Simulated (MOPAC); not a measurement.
# InHF2 (SMILES [F][InH][F]), step by step, part 2 of 2

MOPAC 23.2.5. The steps go on from the part before.

## (5) Energy and gradient at PM6-D3H4X (electric field (1, 0, 0) V/angstrom) (run 7)

Contents of job.mop:

```
PM6-D3H4X FIELD=(1,0,0) GRADIENTS DISP CHARGE=0 1SCF AUX(PRECISION=6) THREADS=1
F2HIn

F -1.694300 1 -0.668800 1 0.241700 1
In 0.043800 1 0.113800 1 -0.088400 1
F 1.340800 1 -1.004700 1 0.811200 1
H 0.365400 1 1.499400 1 -0.984800 1
```

Launch:

```console
$ mopac job.mop
```

job.out:

```text
MOPAC v23.2.5
PM6-D3H4X CALCULATION RESULTS

 *  PM6-D3H4   - CORRECT DISPERSION AND HYDROGEN BOND TERMS USING THE D3H4 METHOD
 *  FIELD      - AN EXTERNAL ELECTRIC FIELD IS TO BE USED
 *
 *
 *
 *                 CHARGE ON SYSTEM = 0
 *
 *
 *
 *  1SCF       - DO 1 SCF AND THEN STOP
 *  THREADS=1  - MULTI-THREADING NOT USED
 *  AUX        - OUTPUT AUXILIARY INFORMATION
 *  GRADIENTS  - ALL GRADIENTS TO BE PRINTED
 *  DISP       - PRINT DISPERSION AND HYDROGEN BOND ENERGIES
PM6-D3H4X FIELD=(1,0,0) GRADIENTS DISP CHARGE=0 1SCF AUX(PRECISION=6) THREADS=1
 F2HIn

   ATOM   CHEMICAL          X               Y               Z
  NUMBER   SYMBOL      (ANGSTROMS)     (ANGSTROMS)     (ANGSTROMS)

     1       F         -1.69430000  *  -0.66880000  *   0.24170000  *
     2      In          0.04380000  *   0.11380000  *  -0.08840000  *
     3       F          1.34080000  *  -1.00470000  *   0.81120000  *
     4       H          0.36540000  *   1.49940000  *  -0.98480000  *

          CARTESIAN COORDINATES

    NO.       ATOM           X           Y           Z

     1         F         -1.6943     -0.6688      0.2417
     2        In          0.0438      0.1138     -0.0884
     3         F          1.3408     -1.0047      0.8112
     4         H          0.3654      1.4994     -0.9848

           Empirical Formula: H F2 In  =     4 atoms

      MOLECULAR POINT GROUP   :   C2v

      RHF CALCULATION, NO. OF DOUBLY OCCUPIED LEVELS = 9

          THE ELECTRIC FIELD IS   1.00000   0.00000   0.00000 VOLTS/ANGSTROM

 -------------------------------------------------------------------------------
 PM6-D3H4X FIELD=(1,0,0) GRADIENTS DISP CHARGE=0 1SCF AUX(PRECISION=6) THREADS=1
 F2HIn

     1SCF WAS SPECIFIED, SO BFGS WAS NOT USED
     SCF FIELD WAS ACHIEVED

                              PM6-D3H4X CALCULATION

          FINAL HEAT OF FORMATION =        -90.45331 KCAL/MOL =    -378.45664 KJ/MOL

          TOTAL ENERGY            =     -23302.60566 KCAL/MOL = ELECTRONIC ENERGY + CORE-CORE REPULSION
          ENERGY OF ATOMS         =      23212.31740 KCAL/MOL
                              SUM =        -90.28826 KCAL/MOL
          DISPERSION ENERGY       =         -0.16505 KCAL/MOL
                              SUM =        -90.45331 KCAL/MOL = FINAL HEAT OF FORMATION

          TOTAL ENERGY            =      -1010.49662 EV
          ELECTRONIC ENERGY       =      -1569.93552 EV
          CORE-CORE REPULSION     =        559.43890 EV
          COSMO AREA              =         90.54 SQUARE ANGSTROMS
          COSMO VOLUME            =         72.79 CUBIC ANGSTROMS

          GRADIENT NORM           =        162.17823          =       81.08911 PER ATOM
          IONIZATION POTENTIAL    =         13.234442 EV
          HOMO LUMO ENERGIES (EV) =        -13.234 -0.134
          NO. OF FILLED LEVELS    =          9
          MOLECULAR WEIGHT        =        153.8247         POINT GROUP:  C2v

          MOLECULAR DIMENSIONS (Angstroms)

            Atom       Atom       Distance
            H     4    F     1     3.23230
            F     3    H     4     2.72416
           In     2    F     1     0.00005

          SCF CALCULATIONS        =          1

          WALL-CLOCK TIME         =      0.016 SECONDS
          COMPUTATION TIME        =      0.015 SECONDS

          LARGEST ATOMIC GRADIENTS

          Atom     Label                     Cartesian Gradients           Cartesian Coordinates       |Gradient|
                                           X          Y          Z        X          Y          Z

             4       H                 -27.414    -99.451     64.242    0.36540    1.49940   -0.98480    121.528
             2      In                  43.520     74.447    -47.910    0.04380    0.11380   -0.08840     98.649
             3       F                 -32.328     14.941    -12.346    1.34080   -1.00470    0.81120     37.693
             1       F                  16.222     10.063     -3.985   -1.69430   -0.66880    0.24170     19.501

       FINAL  POINT  AND  DERIVATIVES

   PARAMETER     ATOM    TYPE            VALUE        GRADIENT
      1          1  F    CARTESIAN X    -1.694300     16.221739  KCAL/ANGSTROM
      2          1  F    CARTESIAN Y    -0.668800     10.062714  KCAL/ANGSTROM
      3          1  F    CARTESIAN Z     0.241700     -3.985408  KCAL/ANGSTROM
      4          2 In    CARTESIAN X     0.043800     43.519944  KCAL/ANGSTROM
      5          2 In    CARTESIAN Y     0.113800     74.446980  KCAL/ANGSTROM
      6          2 In    CARTESIAN Z    -0.088400    -47.910143  KCAL/ANGSTROM
      7          3  F    CARTESIAN X     1.340800    -32.328178  KCAL/ANGSTROM
      8          3  F    CARTESIAN Y    -1.004700     14.941324  KCAL/ANGSTROM
      9          3  F    CARTESIAN Z     0.811200    -12.346064  KCAL/ANGSTROM
     10          4  H    CARTESIAN X     0.365400    -27.413505  KCAL/ANGSTROM
     11          4  H    CARTESIAN Y     1.499400    -99.451019  KCAL/ANGSTROM
     12          4  H    CARTESIAN Z    -0.984800     64.241616  KCAL/ANGSTROM

   ATOM   CHEMICAL          X               Y               Z
  NUMBER   SYMBOL      (ANGSTROMS)     (ANGSTROMS)     (ANGSTROMS)

     1       F         -1.69430000  *  -0.66880000  *   0.24170000  *
     2      In          0.04380000  *   0.11380000  *  -0.08840000  *
     3       F          1.34080000  *  -1.00470000  *   0.81120000  *
     4       H          0.36540000  *   1.49940000  *  -0.98480000  *

                             CARTESIAN COORDINATES

   1    F       -1.694300000    -0.668800000     0.241700000
   2   In        0.043800000     0.113800000    -0.088400000
   3    F        1.340800000    -1.004700000     0.811200000
   4    H        0.365400000     1.499400000    -0.984800000

           Empirical Formula: H F2 In  =     4 atoms

      MOLECULAR POINT GROUP   :   C2v

                  EIGENVALUES
 -39.14503 -38.94427 -16.01989 -15.77617 -15.54969 -14.83367 -14.37544 -13.73806
 -13.23444  -0.13407   0.48065   1.77905   2.50951

              NET ATOMIC CHARGES AND DIPOLE CONTRIBUTIONS

  ATOM NO.   TYPE          CHARGE      No. of ELECS.   s-Pop       p-Pop
    1          F          -0.255028        7.2550     1.97790     5.27713
    2         In           0.665092        2.3349     1.01772     1.31719
    3          F          -0.518892        7.5189     1.97237     5.54652
    4          H           0.108828        0.8912     0.89117
 DIPOLE           X         Y         Z       TOTAL
 POINT-CHG.    -0.935     4.471    -3.115     5.529
 HYBRID         0.034    -1.215     0.880     1.501
 SUM           -0.902     3.255    -2.235     4.050

          ATOMIC ORBITAL ELECTRON POPULATIONS

     Atom    s        px        py        pz
    1  F   1.97790   1.43393   1.88107   1.96213
    2 In   1.01772   0.52084   0.54375   0.25260
    3  F   1.97237   1.80485   1.84809   1.89358
    4  H   0.89117

 *                    *
 * JOB ENDED NORMALLY *
 *                    *

 TOTAL JOB TIME:             0.02 SECONDS

 == MOPAC DONE ==
```

Wall time 0.04 s (1 thread of Arm Neoverse N1, shared host).

## (6) Overview of the runs

| run | level | field | heat of formation (kcal/mol) | dipole moment (D) | HOMO–LUMO gap (eV) | dispersion energy (kJ/mol) | wall time |
| --- | --- | --- | --- | --- | --- | --- | --- |
| 1 | PM6-D3H4X (electric field (-1, 0, 0) V/angstrom) | (-1, 0, 0) | -97.68 | 4.48 | 13.22 | -0.69 | 0.04 s |
| 2 | PM6-D3H4X (electric field (-0.5, 0, 0) V/angstrom) | (-0.5, 0, 0) | -92.88 | 4.13 | 13.45 | -0.69 | 0.04 s |
| 3 | PM6-D3H4X (electric field (-0.2, 0, 0) V/angstrom) | (-0.2, 0, 0) | -90.96 | 3.99 | 13.54 | -0.69 | 0.04 s |
| 4 | PM6-D3H4X | – | -90.08 | 3.93 | 13.58 | -0.69 | 0.04 s |
| 5 | PM6-D3H4X (electric field (0.2, 0, 0) V/angstrom) | (0.2, 0, 0) | -89.52 | 3.90 | 13.58 | -0.69 | 0.04 s |
| 6 | PM6-D3H4X (electric field (0.5, 0, 0) V/angstrom) | (0.5, 0, 0) | -89.27 | 3.90 | 13.48 | -0.69 | 0.04 s |
| 7 | PM6-D3H4X (electric field (1, 0, 0) V/angstrom) | (1, 0, 0) | -90.45 | 4.05 | 13.10 | -0.69 | 0.04 s |

## (7) What came out

This closing draws on all 2 parts.

```
                                                   quantity           value
                             run 7, PM6-D3H4X: total energy    -37.13507 Eh
                            run 7, PM6-D3H4X: dipole moment          4.05 D
                            run 7, PM6-D3H4X: HOMO–LUMO gap        13.10 eV
                        run 7, PM6-D3H4X: dispersion energy    -0.69 kJ/mol
run 7, PM6-D3H4X: heat of formation at this unrelaxed shape  -90.5 kcal/mol
                 run 7, PM6-D3H4X: largest force on an atom      5.270 eV/Å
```

**Reading.** Over the runs the total energy spans 0.364 eV. All runs together took 0.28 s, the longest 0.04 s.
